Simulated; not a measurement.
**CH7AlSSi: atomisation energy, by script**

A script is to give an atomisation energy; the system is CH7AlSSi. SMILES: [CH3][Al]([SiH3])[SH].

Computed with an electronic-structure code through its Python package. Level of theory: PBE0/def2-TZVPP.

### 1 The system

Bond lengths: C1–Al2 1.949 Å, Al2–Si3 2.329 Å, Al2–S4 2.204 Å, C1–H5 1.089 Å, C1–H6 1.148 Å, C1–H7 1.136 Å, Si3–H8 1.447 Å, Si3–H9 1.522 Å, Si3–H10 1.489 Å, S4–H11 1.345 Å. Angles (14 of 16 angles, heavy atoms first): C1–Al2–Si3 118.9°, C1–Al2–S4 121.6°, Si3–Al2–S4 119.4°, Al2–C1–H5 113.8°, Al2–C1–H6 111.4°, Al2–C1–H7 110.2°, Al2–Si3–H8 111.9°, Al2–Si3–H9 111.2°, Al2–Si3–H10 110.8°, Al2–S4–H11 95.6°, H5–C1–H6 110.0°, H5–C1–H7 106.7°, H6–C1–H7 104.2°, H8–Si3–H9 109.0°.

No structure file is read: the coordinates are typed or built in the script.

### 2 The script

ch7alssi_tae.py reads:

```python
from collections import Counter

import dft


def total_energy(molecule, charge=0, unpaired=0):
    calc = molecule.calculation().basis(gaussian="def2-TZVPP").functional("PBE0").scf(lower_state_search="off")
    if charge:
        calc = calc.charge(charge)
    if unpaired:
        calc = calc.spin("collinear", total=unpaired)
    return calc.run().report["free_energy_ev"]

GEOMETRY = """
C    -0.37650    1.60090   -0.91450
Al   -0.49010   -0.18630   -0.14620
Si    1.06790   -0.82130    1.46390
S    -1.99890   -1.64250   -0.82520
H     0.55510    1.79300   -1.44390
H    -0.55070    2.41150   -0.11980
H    -1.21570    1.76060   -1.66360
H     0.88300   -2.19390    1.88260
H     0.99480    0.08260    2.68640
H     2.45380   -0.71810    0.92970
H    -1.25720   -2.14340   -1.82880
"""

ch7alssi = dft.Crystal.molecule()
for line in GEOMETRY.strip().splitlines():
    symbol, *xyz = line.split()
    ch7alssi = ch7alssi.atom(symbol, [float(v) for v in xyz])

unpaired = {"C": 2, "Al": 1, "Si": 2, "S": 2, "H": 1}
counts = Counter(site.symbol for site in ch7alssi.cartesian_sites)
atom_energy = {s: total_energy(dft.Crystal.molecule().atom(s, (0, 0, 0)), 0, unpaired[s]) for s in counts}
whole = total_energy(ch7alssi, 0, 0)
for s, e in atom_energy.items():
    print(f"{s:2s} x{counts[s]}  {e:14.5f} eV")
print(f"CH7AlSSi: {whole:.5f} eV")
split = sum(counts[s] * e for s, e in atom_energy.items()) - whole
print(f"atomisation energy (no zero-point term): {split:.3f} eV, {split / sum(counts.values()):.3f} eV an atom")
```

### 3 The run

Command:

```
> python ch7alssi_tae.py
```

The log of the run:

```text
C  x1     -1028.73662 eV
Al x1     -6591.93071 eV
Si x1     -7870.87931 eV
S  x1    -10829.41727 eV
H  x7       -13.63389 eV
CH7AlSSi: -26451.53471 eV
atomisation energy (no zero-point term): 35.134 eV, 3.194 eV an atom
```

It took 5.9 s on 1 thread of Arm Neoverse V2, shared host; peak memory 0.56 GiB.

### 4 What each run gave

The 6 runs, in the order started:

| run | system | unpaired or total moment | energy (eV) | <S²> | SCF cycles | CPU time (s) |
| --- | --- | --- | --- | --- | --- | --- |
| 1 | C | 2 | -1028.7366 | 2.00 | 12 | 0.08 |
| 2 | Al | 1 | -6591.9307 | 0.76 | 13 | 0.18 |
| 3 | Si | 2 | -7870.8793 | 2.01 | 12 | 0.15 |
| 4 | S | 2 | -10829.4173 | 2.00 | 14 | 0.17 |
| 5 | H | 1 | -13.6339 | 0.75 | 8 | 0.03 |
| 6 | CH7AlSSi | not set | -26451.5347 | 0.00 | 18 | 5 |

Totals carry meaning only in balanced differences at one level of theory.

### 5 What came out

| quantity | value |
| --- | --- |
| atomisation energy, no zero point | 35.134 eV |
| runs compared | 6 |

What this shows: Zero-point motion and spin-orbit terms of the atoms are left out, and both would lower it. 35.134 eV from the electronic energies, without the zero-point term. The geometry is a force-field or estimated start, not a minimum of this method, and the basis set is short of its limit. All parts are taken at fixed geometry, without zero-point energy.
